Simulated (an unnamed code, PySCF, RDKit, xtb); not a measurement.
# Al2H4Br2: which of the isomers drawn lies lowest?

A sample of isomers of Al2H4Br2 is drawn. Aim: find which of them has the lowest free energy at 298.15 K, then its properties. The sample is small against all isomers, and the most stable one of this formula need not be in it. One structure proposed beforehand is put among the starts (marked given), to see whether the search confirms or beats it.

Plan: many cheap relaxations first (GFN2-xTB), then density-functional screening, relaxation at PBE0-D4/def2-SVP, vibrations (at GFN2-xTB) and a final energy. The numbers are computed, not measured.

4 further runs of the same task are left out: 4 set aside as unsound or not needed.

### 1 Possible bonding patterns

Isomers were drawn by moving bonds and hydrogen atoms under normal valences; this is a sample, not all of them. O–O, O–halogen and N–halogen bonds and N–N–N chains are not drawn. That gives 10 candidates.

| label | SMILES | spin |
| --- | --- | --- |
| c101 | [AlH2-]1[AlH2-][Br+][Br+]1 | singlet |
| c142 | [AlH3-][Al-](=[Br+])[BrH+] | singlet |
| c155 | [AlH3-][Br+][AlH-]=[Br+] | singlet |
| c163 | [AlH2-]=[Al-]([BrH+])[BrH+] | singlet |
| c328 | [AlH3-][AlH-]1[Br+][Br+]1 | singlet |
| c331 | [Br+]=[AlH-][AlH2-][BrH+] | singlet |
| c663 | [AlH2-]1[Br+][AlH2-][Br+]1 | singlet |
| c697 | [BrH+]/[AlH-]=[AlH-]\[BrH+] | singlet |
| c824 | [BrH+][Al@@H-]1[AlH2-][Br+]1 | singlet |
| c937 | [BrH+]/[AlH-]=[AlH-]/[BrH+] | singlet |

Candidates are built by distance geometry, with a force field where one applies, in up to four conformers (letters a to d).

### 2 Search with GFN2-xTB

All 14 starts are relaxed the same way. One of them, c937a (drawn by moving bonds, embedded by distance geometry and UFF), in full:

start.xyz reads:

```xyz
8
c937a
Al     0.953047     1.280203    -1.888130
Al     0.619411     0.963791     0.343163
Br     0.360329    -0.494733    -3.476031
Br     1.206715     2.630076     1.786967
H     -0.058885    -1.621811    -4.393116
H      1.619738     2.572267    -2.467314
H     -0.037893    -0.460163     0.806120
H      1.598483     3.770372     2.791931
```

The run is started by

```sh
$ xtb start.xyz --gfn 2 --opt
```

The program printed, shortened:

```text
* xtb version 6.7.1
[...]
          :  # basis functions                  44          :
[...]
          :  # electrons                        24          :
[...]
          :  Hamiltonian                  GFN2-xTB          :
[...]
          :  net charge                          0          :
          :  unpaired electrons                  0          :
[...]
   *** convergence criteria satisfied after 23 iterations ***
[...]
   *** GEOMETRY OPTIMIZATION CONVERGED AFTER 42 ITERATIONS ***
[...]
   *** convergence criteria satisfied after 5 iterations ***
[...]
         ::                     SUMMARY                     ::
         :::::::::::::::::::::::::::::::::::::::::::::::::::::
         :: total energy             -12.229292367487 Eh    ::
         :: gradient norm              0.000214126002 Eh/a0 ::
         :: HOMO-LUMO gap              0.057676868104 eV    ::
         ::.................................................::
         :: SCC energy               -12.269372612201 Eh    ::
         :: -> isotropic ES            0.050144156611 Eh    ::
         :: -> anisotropic ES          0.005670879034 Eh    ::
         :: -> anisotropic XC         -0.023000092242 Eh    ::
         :: -> dispersion             -0.005400701826 Eh    ::
         :: repulsion energy           0.040080244714 Eh    ::
         :: add. restraining           0.000000000000 Eh    ::
         :: total charge               0.000000000000 e     ::
         :::::::::::::::::::::::::::::::::::::::::::::::::::::
[...]
        12        1.5063           -0.3553248              -9.6689 (HOMO)
        13        0.4937           -0.3532052              -9.6112 (LUMO)
[...]
          | TOTAL ENERGY              -12.229292367487 Eh   |
          | GRADIENT NORM               0.000214126002 Eh/α |
          | HOMO-LUMO GAP               0.057676868104 eV   |
           -------------------------------------------------
[...]
```

### 3 Distinct minima at GFN2-xTB

14 of the 14 relaxations converged; 1 ended on a minimum already found. 13 distinct structures remain:

| label | start | SMILES after | spin | energy (kcal/mol) | note |
| --- | --- | --- | --- | --- | --- |
| c663b | drawn | [AlH2]1[Br][AlH2][Br]1 ‡ | singlet | 0.0 |  |
| c101a | drawn | [Br][AlH]1[H][AlH2][Br]1 ‡ | singlet | 0.3 | H-bridged |
| c663a | given | [AlH2]1[Br][AlH2][Br]1 ‡ | singlet | 1.5 |  |
| c328a | drawn | [Br][Al]1([Br])[H][AlH2][H]1 ‡ | singlet | 13.0 | H-bridged |
| c155b | drawn | [AlH3][Br][AlH][Br] ‡ | singlet | 22.6 |  |
| c155c | drawn | [AlH3][Br][AlH][Br] ‡ | singlet | 23.4 |  |
| c697a | drawn | [Br][Al][AlH2][Br].[H][H] ‡ | singlet | 50.2 | fell apart |
| c824a | drawn | [Br][AlH][AlH][Br].[H][H] ‡ | singlet | 55.6 | fell apart |
| c331a | drawn | [Br][AlH][AlH2][BrH] ‡ | singlet | 85.4 |  |
| c142a | drawn | [AlH3][Al][Br].[BrH] ‡ | singlet | 87.6 | fell apart |
| c331b | drawn | [Br][AlH][AlH2][BrH] ‡ | singlet | 88.0 |  |
| c163a | drawn | [Br][Al][AlH2][BrH].[H] ‡ | singlet | 184.8 | fell apart |
| c937a | drawn | [Br][AlH][AlH][Br].[H].[H] ‡ | singlet | 187.6 | fell apart |

‡ marks the bonded skeleton alone, with all bonds drawn single: no Lewis structure was assigned that passes a check against the bond lengths.

### 4 Second filter: single points

A choice of the minima (the low ones first, few conformers of a pattern, up to a cap) and the lowest that fell apart get a single point at r2SCAN-D4/def2-SVP on the tight-binding geometry, and one at HF/STO-3G for comparison. The lowest singlets are also tried as triplets at the same geometry (label ending in t). The first, c663a:

input.yaml reads:

```yaml
crystal:
  periodic: [false, false, false]
  atoms:
    - {symbol: Al, position_ang: [-0.722990, 1.427580, -0.264850]}
    - {symbol: Al, position_ang: [0.727840, -1.426620, 0.254720]}
    - {symbol: Br, position_ang: [1.266630, 0.824420, 0.992550]}
    - {symbol: Br, position_ang: [-1.438580, -0.856030, -0.684890]}
    - {symbol: H, position_ang: [-0.243830, 1.998180, -1.608490]}
    - {symbol: H, position_ang: [-1.717360, 2.038630, 0.727300]}
    - {symbol: H, position_ang: [1.657600, -1.741480, -0.927150]}
    - {symbol: H, position_ang: [0.470690, -2.264660, 1.510820]}
basis:
  gaussian:
    orbitals: def2-SVP
hamiltonian:
  xc: {name: r2SCAN}
  dispersion: d4
scf:
  lower_state_search: "off"
output:
  orbitals: {seedname: orbitals}
```

The run is started by

```sh
$ dft run input.yaml --threads 2 --pin off --max-ram 5220MiB --events-out events.jsonl --progress --plain --runs-dir runs
```

The program printed, shortened:

```text
Warning: RAYON_NUM_THREADS=2 ignored (pool sized by the plan → 2); use --threads N
Functional definition: r2SCAN
  name "r2SCAN"
[...]
1308 factors; their error is unknown
[...]
mean field -153332.32416424 eV, -5634.8589806535 hartree, gradient 8.8e-6 eV, S^2 0.000000; 0 other end points of the search recorded, 0 dependent functions left out
reference -153332.32417691 eV, -5634.8589811191 hartree; 50, 50 occupied and 70, 70 virtual orbitals, 1308 factors
Total energy: -153332.37986892 eV, -5634.8610277629 hartree
Checks for a lower state left out: stability, starts, cluster_reference, orbital_swaps, neighbouring_geometries, increment
```

Run time: 1.4 s. Hardware: 2 threads of Intel Xeon 6975P-C (Granite Rapids), shared host; peak memory 0.18 GiB.

Relative energies in kcal/mol, each column from its lowest structure that stays in one piece:

| label | SMILES | spin | GFN2-xTB | HF/STO-3G | r2SCAN-D4/def2-SVP |
| --- | --- | --- | --- | --- | --- |
| c328a | [Br][Al]1([Br])[H][AlH2][H]1 ‡ | singlet | 13.0 | 45.6 | 0.0 |
| c663a | [AlH2]1[Br][AlH2][Br]1 ‡ | singlet | 1.5 | 0.0 | 2.0 |
| c663b | [AlH2]1[Br][AlH2][Br]1 ‡ | singlet | 0.0 | 13.1 | 7.0 |
| c101a | [Br][AlH]1[H][AlH2][Br]1 ‡ | singlet | 0.3 | 35.8 | 7.5 |
| c155c | [AlH3][Br][AlH][Br] ‡ | singlet | 23.4 | 52.2 | 31.3 |
| c155b | [AlH3][Br][AlH][Br] ‡ | singlet | 22.6 | 52.1 | 32.1 |
| c697a | [Br][Al][AlH2][Br].[H][H] ‡ | singlet | 50.2 | 127.1 | 65.1 |
| c328at | [Br][Al]1([Br])[H][AlH2][H]1 ‡ | triplet | – | – | 131.4 |
| c663at | [AlH2]1[Br][AlH2][Br]1 ‡ | triplet | – | – | 132.3 |
| c663bt | [AlH2]1[Br][AlH2][Br]1 ‡ | triplet | – | – | 147.1 |

‡ marks the bonded skeleton alone, with all bonds drawn single: no Lewis structure was assigned that passes a check against the bond lengths.

### 5 Patterns that tight binding lost

Some ordinary bonding patterns rearranged or fell apart under GFN2-xTB. Their starts are relaxed at r2SCAN-D4/def2-SVP instead (label ending in r). The first, c142ar:

input.yaml reads:

```yaml
crystal:
  periodic: [false, false, false]
  atoms:
    - {symbol: Al, position_ang: [1.598381, 0.401626, -2.039135]}
    - {symbol: Al, position_ang: [0.811617, 1.100052, 0.216031]}
    - {symbol: Br, position_ang: [1.778639, 0.356402, 1.986602]}
    - {symbol: Br, position_ang: [-1.002619, 2.561377, 0.405347]}
    - {symbol: H, position_ang: [1.469892, -1.185303, -2.157000]}
    - {symbol: H, position_ang: [3.119300, 0.820594, -2.188824]}
    - {symbol: H, position_ang: [0.686692, 1.087928, -3.179969]}
    - {symbol: H, position_ang: [-2.194187, 3.554996, 0.542517]}
basis:
  gaussian:
    orbitals: def2-SVP
hamiltonian:
  xc: r2scan
  dispersion: d4
scf:
  lower_state_search: "off"
relax:
  f_tol: 0.01
output:
  orbitals: {seedname: orbitals}
```

The run is started by

```sh
$ dft run input.yaml --threads 2 --pin off --max-ram 5220MiB --events-out events.jsonl --progress --plain --runs-dir runs
```

The program printed, shortened:

```text
Warning: RAYON_NUM_THREADS=2 ignored (pool sized by the plan → 2); use --threads N
[...]
[... 2 set-up lines as earlier in the session ...]
[...]
1308 factors; their error is unknown
[...]
mean field -153327.85844326 eV, -5634.6948684345 hartree, gradient 9.5e-6 eV, S^2 0.000000; 0 other end points of the search recorded, 0 dependent functions left out
[...]
reference -153327.85845654 eV, -5634.6948689227 hartree; 50, 50 occupied and 70, 70 virtual orbitals, 1308 factors
[...]
Atom 4 at     1.384214    -1.233955    -2.436925 Å, force    -0.003128     0.002098     0.000553 eV/Å
Atom 5 at     3.126849     0.923233    -2.486204 Å, force    -0.001214     0.002145     0.000333 eV/Å
Atom 6 at     0.414833     1.329720    -2.648698 Å, force     0.000056    -0.001721    -0.000361 eV/Å
Atom 7 at    -1.436621     2.952452     0.982017 Å, force     0.000510    -0.000283     0.000101 eV/Å
Dipole moment:    -0.515076     0.436441     0.642122 e Å
Checks for a lower state left out: stability, starts, cluster_reference, orbital_swaps, neighbouring_geometries, increment
```

Wall time 23 s (2 threads of Intel Xeon 6975P-C (Granite Rapids), shared host); peak memory 0.18 GiB.

Energies at r2SCAN-D4/def2-SVP after that relaxation, from the lowest structure of the screen (which was not relaxed at this level):

| label | SMILES | spin | energy (kcal/mol) |
| --- | --- | --- | --- |
| c142ar | [AlH3][Al][Br].[BrH] ‡ | singlet | 68.4 |

‡ marks the bonded skeleton alone, with all bonds drawn single: no Lewis structure was assigned that passes a check against the bond lengths.

### 6 Relaxing the best candidates

4 candidates are relaxed at PBE0-D4/def2-SVP (chosen among the lowest in one piece). The first, c663a:

input.yaml reads:

```yaml
basis:
  gaussian:
    orbitals: def2-SVP
crystal:
  periodic: [false, false, false]
  atoms:
    - {symbol: Al, position_ang: [-0.722990, 1.427580, -0.264850]}
    - {symbol: Al, position_ang: [0.727840, -1.426620, 0.254720]}
    - {symbol: Br, position_ang: [1.266630, 0.824420, 0.992550]}
    - {symbol: Br, position_ang: [-1.438580, -0.856030, -0.684890]}
    - {symbol: H, position_ang: [-0.243830, 1.998180, -1.608490]}
    - {symbol: H, position_ang: [-1.717360, 2.038630, 0.727300]}
    - {symbol: H, position_ang: [1.657600, -1.741480, -0.927150]}
    - {symbol: H, position_ang: [0.470690, -2.264660, 1.510820]}
hamiltonian:
  xc: {name: PBE0}
  dispersion: d4
scf:
  lower_state_search: off
relax:
  f_tol: 0.006
```

The run is started by

```sh
$ dft run input.yaml --threads 2 --pin off --max-ram 5220MiB --events-out events.jsonl --progress --plain --runs-dir runs
```

The program printed, shortened:

```text
Warning: RAYON_NUM_THREADS=2 ignored (pool sized by the plan → 2); use --threads N
[...]
Functional definition: PBE0
  name "PBE0"
[...]
1220 factors; integrals over basis functions are off by at most 3.0e-4 eV
[...]
mean field -153311.61418180 eV, -5634.0979028365 hartree, gradient 9.4e-6 eV, S^2 0.000000; 0 other end points of the search recorded, 0 dependent functions left out
[...]
Atom 4 at    -0.272847     2.093392    -1.657450 Å, force    -0.002508     0.003802     0.000263 eV/Å
Atom 5 at    -1.781375     2.125441     0.743035 Å, force    -0.000522     0.001133    -0.000297 eV/Å
Atom 6 at     1.721920    -1.830248    -0.942887 Å, force     0.001403    -0.003982     0.001675 eV/Å
Atom 7 at     0.498211    -2.358447     1.559612 Å, force     0.000592    -0.001104     0.000088 eV/Å
Dipole moment:    -0.007367    -0.001312     0.013171 e Å
Checks for a lower state left out: stability, starts, cluster_reference, orbital_swaps, neighbouring_geometries, increment
```

It took 7.2 s on 2 threads of Intel Xeon 6975P-C (Granite Rapids), shared host; peak memory 0.31 GiB.

Energy change by step (eV): 0.0000, -0.0889, -0.1004, -0.1018.

After the run. Bond lengths: Al1–Br3 2.474 Å, Al2–Br3 2.474 Å, Al1–Br4 2.474 Å, Al2–Br4 2.474 Å, Al1–H5 1.577 Å, Al1–H6 1.577 Å, Al2–H7 1.577 Å, Al2–H8 1.577 Å. Some angles: Al1–Br3–Al2 86.9°, Br3–Al1–Br4 92.4°, Br3–Al2–Br4 92.4°, Al1–Br4–Al2 86.9°, Br3–Al1–H5 107.5°, Br3–Al1–H6 107.8°, Br4–Al1–H5 107.5°, Br4–Al1–H6 107.8°, Br3–Al2–H7 107.5°, Br3–Al2–H8 107.8°.

### 7 The relaxed candidates

| label | spin | r2SCAN-D4/def2-SVP (kcal/mol) | PBE0-D4/def2-SVP, relaxed (kcal/mol) | time | note |
| --- | --- | --- | --- | --- | --- |
| c101a | singlet | 7.5 | 0.0 | 28 s | H-bridged |
| c328a | singlet | 0.0 | 0.6 | 14 s | H-bridged |
| c663b | singlet | 7.0 | 1.7 | 34 s | same minimum as c663a |
| c663a | singlet | 2.0 | 1.7 | 7.2 s |  |

c101a: Bond lengths: Al2–Br3 2.257 Å, Al1–Br4 2.475 Å, Al2–Br4 2.442 Å, Al1–H5 1.579 Å, Al1–H6 1.577 Å, Al1–H7 1.733 Å, Al2–H7 1.715 Å, Al2–H8 1.570 Å. Some angles: Br3–Al2–Br4 110.4°, Al1–Br4–Al2 71.3°, Al1–H7–Al2 112.6°, Br3–Al2–H7 106.9°, Br3–Al2–H8 123.9°, Br4–Al2–H7 88.8°, Br4–Al2–H8 110.9°, Br4–Al1–H5 108.6°, Br4–Al1–H6 109.0°, Br4–Al1–H7 87.3°. H7 bridges Al2 and Al1 (1.715 and 1.733 Å).

c328a: Bond lengths: Al2–Br3 2.244 Å, Al2–Br4 2.244 Å, Al1–H5 1.577 Å, Al2–H6 1.722 Å, Al1–H7 1.577 Å, Al2–H8 1.722 Å. Some angles: Br3–Al2–Br4 123.1°, Br3–Al2–H6 110.6°, Br3–Al2–H8 110.6°, Br4–Al2–H6 110.5°, Br4–Al2–H8 110.5°. H6 bridges Al2 and Al1 (1.722 and 1.756 Å); H8 bridges Al2 and Al1 (1.722 and 1.757 Å).

c663b: Bond lengths: Al1–Br3 2.473 Å, Al2–Br3 2.473 Å, Al1–Br4 2.473 Å, Al2–Br4 2.473 Å, Al1–H5 1.577 Å, Al1–H6 1.577 Å, Al2–H7 1.577 Å, Al2–H8 1.577 Å. Some angles: Al1–Br3–Al2 87.5°, Br3–Al1–Br4 92.5°, Br3–Al2–Br4 92.5°, Al1–Br4–Al2 87.5°, Br3–Al1–H5 107.7°, Br3–Al1–H6 107.7°, Br4–Al1–H5 107.7°, Br4–Al1–H6 107.7°, Br3–Al2–H7 107.7°, Br3–Al2–H8 107.7°.

c663a: Bond lengths: Al1–Br3 2.474 Å, Al2–Br3 2.474 Å, Al1–Br4 2.474 Å, Al2–Br4 2.474 Å, Al1–H5 1.577 Å, Al1–H6 1.577 Å, Al2–H7 1.577 Å, Al2–H8 1.577 Å. Some angles: Al1–Br3–Al2 86.9°, Br3–Al1–Br4 92.4°, Br3–Al2–Br4 92.4°, Al1–Br4–Al2 86.9°, Br3–Al1–H5 107.5°, Br3–Al1–H6 107.8°, Br4–Al1–H5 107.5°, Br4–Al1–H6 107.8°, Br3–Al2–H7 107.5°, Br3–Al2–H8 107.8°.

### 8 Vibrations and thermal terms

The lowest few in one piece go on as finalists. In this search the thermal terms come from GFN2-xTB at its own nearest minimum. The first, c663a:

start.xyz reads:

```xyz
8
c663a
Al    -0.757430     1.498061    -0.279516
Al     0.765034    -1.496666     0.265848
Br     1.255076     0.817966     0.987812
Br    -1.428590    -0.849479    -0.676444
H     -0.272847     2.093392    -1.657450
H     -1.781375     2.125441     0.743035
H      1.721920    -1.830248    -0.942887
H      0.498211    -2.358447     1.559612
```

The run is started by

```sh
$ xtb start.xyz --gfn 2 --ohess tight
```

The program printed, shortened:

```text
[...]
         ::                     SUMMARY                     ::
         :::::::::::::::::::::::::::::::::::::::::::::::::::::
         :: total energy             -12.525937676008 Eh    ::
         :: gradient norm              0.000163509837 Eh/a0 ::
         :: HOMO-LUMO gap              5.662524876004 eV    ::
         ::.................................................::
         :: SCC energy               -12.568429069573 Eh    ::
         :: -> isotropic ES            0.068293469774 Eh    ::
         :: -> anisotropic ES          0.005006061214 Eh    ::
         :: -> anisotropic XC         -0.023872504423 Eh    ::
         :: -> dispersion             -0.007935524425 Eh    ::
         :: repulsion energy           0.042491393565 Eh    ::
         :: add. restraining           0.000000000000 Eh    ::
         :: total charge              -0.000000000000 e     ::
         :::::::::::::::::::::::::::::::::::::::::::::::::::::
[...]
          | TOTAL ENERGY              -12.525937676026 Eh   |
          | TOTAL ENTHALPY            -12.487816854896 Eh   |
          | TOTAL FREE ENERGY         -12.530776576031 Eh   |
          | GRADIENT NORM               0.000163668465 Eh/α |
[...]
```

### 9 Thermal terms of the finalists

As xtb prints them, at 298.15 K, with its own treatment of low modes:

| label | SMILES | spin | lowest mode (cm⁻¹) | zero-point (kcal/mol) | G − E (kcal/mol) |
| --- | --- | --- | --- | --- | --- |
| c101a | [Br][AlH]1[H][AlH2][Br]1 ‡ | singlet | 74i | 17.6 | -3.7 |
| c328a | [Br][Al]1([Br])[H][AlH2][H]1 ‡ | singlet | 46i | 17.1 | -4.0 |
| c663a | [AlH2]1[Br][AlH2][Br]1 ‡ | singlet | 16i | 18.2 | -3.0 |

‡ marks the bonded skeleton alone, with all bonds drawn single: no Lewis structure was assigned that passes a check against the bond lengths.

c328a, c101a, c663a keep an imaginary mode, so the thermal terms were not taken at a true minimum.

### 10 Last filter: a higher level

Each finalist gets a single point at CCSD(T)/def2-SVP + MP2/def2-TZVPP - MP2/def2-SVP.

c101a, CCSD(T)/def2-SVP:

input.yaml reads:

```yaml
crystal:
  periodic: [false, false, false]
  atoms:
    - {symbol: Al, position_ang: [0.568762, 2.171212, -1.819941]}
    - {symbol: Al, position_ang: [0.922408, -0.012173, 0.005224]}
    - {symbol: Br, position_ang: [2.879990, 0.030278, 1.127319]}
    - {symbol: Br, position_ang: [-0.365726, 2.010087, 0.466698]}
    - {symbol: H, position_ang: [-0.609579, 2.006679, -2.857313]}
    - {symbol: H, position_ang: [1.762455, 3.201504, -1.815254]}
    - {symbol: H, position_ang: [1.237595, 0.592701, -1.568261]}
    - {symbol: H, position_ang: [-0.015487, -1.269226, -0.074120]}
basis:
  gaussian:
    orbitals: def2-SVP
correlation:
  method: ccsd_t
  frozen_orbitals: {Al: 5, H: 0, Br: 9}
```

The run is started by

```sh
$ dft run input.yaml --threads 2 --pin off --max-ram 5220MiB --events-out events.jsonl --progress --plain --runs-dir runs
```

The program printed, shortened:

```text
Warning: RAYON_NUM_THREADS=2 ignored (pool sized by the plan → 2); use --threads N
Functional definition: HF
  name "HF"
[...]
1128 factors; integrals over basis functions are off by at most 1.2e-3 eV
[...]
mean field -153209.94010391 eV, -5630.3614493916 hartree, gradient 4.6e-6 eV, S^2 0.000000; 0 other end points of the search recorded, 0 dependent functions left out
28 core orbitals not correlated: weight in the atoms' cores, before any rotation towards them, 0.999 or more for the frozen orbitals, at most 0.001 for the correlated occupied ones
reference -153209.94010391 eV, -5630.3614493916 hartree; 22, 22 occupied and 70, 70 virtual orbitals, 1128 factors
second order -16.49721032 eV of doubles, -0.00000000 eV of singles
cycle   1  -16.93245843 eV  change   -4.4e-1 eV  update   8.0e-2
[...]
cycle   8  -17.39410865 eV  change   -3.5e-5 eV  update   1.9e-5
perturbative correction -0.36785801 eV, -0.0135185326 hartree
Total energy: -153227.70207058 eV, -5631.0141896269 hartree
```

It took 8.7 s on 2 threads of Intel Xeon 6975P-C (Granite Rapids), shared host; peak memory 0.56 GiB.

### 11 c101a at MP2/def2-TZVPP

input.yaml: that of step 10 with these lines changed.

```diff
@@ -13,5 +13,6 @@
   gaussian:
-    orbitals: def2-SVP
+    orbitals: def2-TZVPP
+total_charge: 0
 correlation:
-  method: ccsd_t
+  method: mp2
   frozen_orbitals: {Al: 5, H: 0, Br: 9}
```

The run is started by

```sh
$ dft run input.yaml --threads 2 --pin off --max-ram 5220MiB --events-out events.jsonl --progress --plain --runs-dir runs
```

The program printed, shortened:

```text
Warning: RAYON_NUM_THREADS=2 ignored (pool sized by the plan → 2); use --threads N
[... 2 set-up lines as earlier in the session ...]
[...]
1462 factors; integrals over basis functions are off by at most 1.7e-3 eV
[...]
mean field -153231.77053129 eV, -5631.1637028004 hartree, gradient 4.7e-6 eV, S^2 0.000000; 0 other end points of the search recorded, 0 dependent functions left out
28 core orbitals not correlated: weight in the atoms' cores, before any rotation towards them, 0.999 or more for the frozen orbitals, at most 0.001 for the correlated occupied ones
reference -153231.77053129 eV, -5631.1637028004 hartree; 22, 22 occupied and 186, 186 virtual orbitals, 1462 factors
second order -19.84059139 eV of doubles, -0.00000000 eV of singles
Total energy: -153251.61112268 eV, -5631.8928310854 hartree
```

Run time: 5.1 s. Hardware: 2 threads of Intel Xeon 6975P-C (Granite Rapids), shared host; peak memory 0.67 GiB.

(Continued in part 2 of 2.)
